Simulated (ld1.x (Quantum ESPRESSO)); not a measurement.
**Pseudopotential generation for Mn: TM, LDA (PZ)**

Do these settings give a usable potential? It is generated, then checked for transferability, scattering, ghosts and hardness.

Method: ld1.x (Quantum ESPRESSO) 7.5, LDA (PZ), scalar-relativistic.

### 1 Starting point

The settings as typed:

```json
{"element": "manganese (Mn, Z = 25)", "type": "norm-conserving Troullier–Martins (Kleinman–Bylander form)", "frozen core": "[Ne]", "valence charge": "15", "reference configuration": "3s2 3p6 3d5 4s2 4p0", "partial waves": "3p (bound): rc 0.95 bohr; 3d (bound): rc 0.90 bohr; 3s (bound): rc 1.20 bohr", "occupied shells without a wave": "4s", "local potential": "the s channel", "core correction": "a·sin(br)/r model core, default radius (core density twice the valence density)"}
```

The outer shells as boxes (Hund's rule for the drawing; the calculation is spin-unpolarised):

```
[Ne] core
3s [↑↓]
3p [↑↓][↑↓][↑↓]
3d [↑ ][↑ ][↑ ][↑ ][↑ ]
4s [↑↓]
4p [  ][  ][  ]
```

An earlier all-electron run gives the scale for the radii.

All-electron outer shells of the reference configuration (LDA (PZ), scalar-relativistic, ld1.x):

```tsv
shell	level (eV)	outermost node (bohr)	outermost maximum (bohr)
2s	-742.21	0.08	0.23
2p	-629.78	–	0.19
3s	-85.40	0.34	0.74
3p	-54.49	0.31	0.75
3d	-7.01	–	0.75
4s	-5.29	1.06	2.47
4p	-1.47	1.16	3.38
```

### 2 Generating the potential

Input file Mn.in:

```
 &input
   title='Mn', zed=25., rel=1, dft='PZ', iswitch=3,
   config='[Ar] 3d5 4s2 4p0',
   nld=3, rlderiv=1.30, eminld=-8.0, emaxld=5.0, deld=0.04
 /
 &inputp
   pseudotype=2, tm=.true., lloc=0,
   nlcc=.true.,
   file_pseudopw='Mn.UPF', file_wfcaegen='ae.wfc', file_wfcncgen='nc.wfc', file_beta='beta', file_chi='chi'
 /
3
3P  2  1   6.00   0.00  0.95  0.95  0.0
3D  3  2   5.00   0.00  0.90  0.90  0.0
3S  1  0   2.00   0.00  1.20  1.20  0.0
 &test
   configts(1)='3s2 3p6 3d5 4s2 4p0'
 /
```

Run with:

```
$ ld1.x < Mn.in > Mn.out
```

What the program wrote to Mn.out (without the banner and most projector matrices):

```text
     Program LD1 v.7.5
     --------------------------- All-electron run ----------------------------

     Mn
     scalar relativistic calculation

     atomic number is 25.00
     dft =PZ   lsd =0 sic =0 latt =0  beta=0.20 tr2=1.0E-14
     Exchange-correlation= PZ
                           (   1   1   0   0   0   0   0)
     mesh =1187 r(mesh) = 100.09544 a.u. xmin = -7.00 dx = 0.01250
     1 Ry =  13.60569312 eV, c = 137.03599908

     n l     nl                  e(Ry)          e(Ha)          e(eV)
     1 0     1S 1( 2.00)      -471.4664      -235.7332     -6414.6273
     2 0     2S 1( 2.00)       -54.5516       -27.2758      -742.2125
     2 1     2P 1( 6.00)       -46.2877       -23.1439      -629.7768
     3 0     3S 1( 2.00)        -6.2771        -3.1385       -85.4037
     3 1     3P 1( 6.00)        -4.0047        -2.0023       -54.4860
     3 2     3D 1( 5.00)        -0.5150        -0.2575        -7.0071
     4 0     4S 1( 2.00)        -0.3888        -0.1944        -5.2896
     4 1     4P 1( 0.00)        -0.1084        -0.0542        -1.4746

     final scf error:  1.1E-15 reached in  31 iterations

     Etot =   -2312.275944 Ry,   -1156.137972 Ha,  -31460.116915 eV

     Ekin =    2336.663767 Ry,    1168.331883 Ha,   31791.930143 eV
     Encl =   -5524.260032 Ry,   -2762.130016 Ha,  -75161.386723 eV
     Eh   =     974.761691 Ry,     487.380845 Ha,   13262.308435 eV
     Exc  =     -99.441370 Ry,     -49.720685 Ha,   -1352.968769 eV

     normalization and overlap integrals

     s(1S/1S) =  1.000000  <r> =   0.0610  <r2> =    0.0050  r(max) =   0.0400
     s(2S/2S) =  1.000000  <r> =   0.2801  <r2> =    0.0927  r(max) =   0.2331
     s(2P/2P) =  1.000000  <r> =   0.2474  <r2> =    0.0753  r(max) =   0.1885
     s(3S/3S) =  1.000000  <r> =   0.8532  <r2> =    0.8413  r(max) =   0.7361
     s(3P/3P) =  1.000000  <r> =   0.9054  <r2> =    0.9685  r(max) =   0.7547
     s(3D/3D) =  1.000000  <r> =   1.2227  <r2> =    2.0248  r(max) =   0.7547
     s(4S/4S) =  1.000000  <r> =   3.0681  <r2> =   10.9382  r(max) =   2.4747
     s(4P/4P) =  1.000000  <r> =   4.4023  <r2> =   23.1554  r(max) =   3.3825

     ------------------------ End of All-electron run ------------------------

     --------------------- Generating NC pseudopotential ---------------------

      Generating local pot.: lloc=0, matching radius rcloc =   1.2000

      Computing core charge for nlcc:

       r > 0.42 : true rho core
       r < 0.42 : rho core = a sin(br)/r    a=  39.99  b=   6.29

      Integrated core pseudo-charge :   5.57

      Wfc   3P  rcut= 0.957  Using Troullier-Martins method

      Wfc   3D  rcut= 0.910  Using Troullier-Martins method

     ------------------- End of pseudopotential generation -------------------

     [... the all-electron block is printed once more ...]


     Computing logarithmic derivative in   1.30004
     Computing logarithmic derivative in   1.30004
     Computing the partial wave expansion
       no projector for channel:   0
     R is outside the sphere for l=    1 j= 0.00
     R is outside the sphere for l=    2 j= 0.00

     ---------------------- Testing the pseudopotential ----------------------

     Mn
     scalar relativistic calculation

     atomic number is 25.00   valence charge is 15.00
     dft =PZ   lsd =0 sic =0 latt =0  beta=0.20 tr2=1.0E-14
     mesh =1187 r(mesh) = 100.09544 xmin = -7.00 dx = 0.01250

     n l     nl             e AE (Ry)        e PS (Ry)    De AE-PS (Ry)
     1 0     3S   1( 2.00)       -6.27706       -6.27707        0.00001
     2 1     3P   1( 6.00)       -4.00465       -4.00473        0.00008
     3 2     3D   1( 5.00)       -0.51502       -0.51497       -0.00005
     2 0     4S   1( 2.00)       -0.38878       -0.41704        0.02827  !
     3 1     4P   1( 0.00)       -0.10838       -0.11178        0.00340

     eps = 1.1E-15  iter = 20

     Etot =   -2312.275944 Ry,   -1156.137972 Ha,  -31460.116915 eV
     Etotps =  -221.504232 Ry,    -110.752116 Ha,   -3013.718600 eV

     Ekin =     107.653383 Ry,      53.826691 Ha,    1464.698891 eV
     Encl =    -428.645633 Ry,    -214.322817 Ha,   -5832.020948 eV
     Ehrt =     175.769679 Ry,      87.884840 Ha,    2391.468317 eV
     Ecxc =     -36.755317 Ry,     -18.377659 Ha,    -500.081569 eV
     (Ecc =     -11.606532 Ry,      -5.803266 Ha,    -157.914910 eV)
     Epseu=     -39.526343 Ry,     -19.763171 Ha,    -537.783291 eV

     ---------------------- End of pseudopotential test ----------------------
```

Wall time 2 s (1 thread, shared host). This counts the later configuration tests of the new file too.

All-electron and pseudo partial waves u(r) = r·R(r), from the program's wave files:

| r (bohr) | 3s AE | 3s PS |
| --- | --- | --- |
| 0.060 | 0.1961 | 0.1106 |
| 0.120 | -0.3778 | 0.2211 |
| 0.180 | -0.6375 | 0.3316 |
| 0.240 | -0.5484 | 0.4420 |
| 0.300 | -0.2589 | 0.5518 |
| 0.360 | 0.0990 | 0.6604 |
| 0.420 | 0.4427 | 0.7663 |
| 0.480 | 0.7301 | 0.8669 |
| 0.540 | 0.9463 | 0.9586 |
| 0.600 | 1.0917 | 1.0368 |
| 0.660 | 1.1747 | 1.0966 |
| 0.720 | 1.2066 | 1.1334 |
| 0.780 | 1.1991 | 1.1442 |
| 0.840 | 1.1628 | 1.1286 |
| 0.900 | 1.1067 | 1.0893 |
| 0.960 | 1.0379 | 1.0310 |
| 1.020 | 0.9621 | 0.9602 |
| 1.080 | 0.8834 | 0.8831 |
| 1.140 | 0.8048 | 0.8048 |
| 1.200 | 0.7285 | 0.7285 |
| 1.260 | 0.6558 | 0.6558 |
| 1.320 | 0.5877 | 0.5877 |
| 1.380 | 0.5246 | 0.5246 |
| 1.440 | 0.4666 | 0.4666 |
| 1.500 | 0.4138 | 0.4138 |
| 1.560 | 0.3661 | 0.3661 |

(Continued in part 2 of 2.)
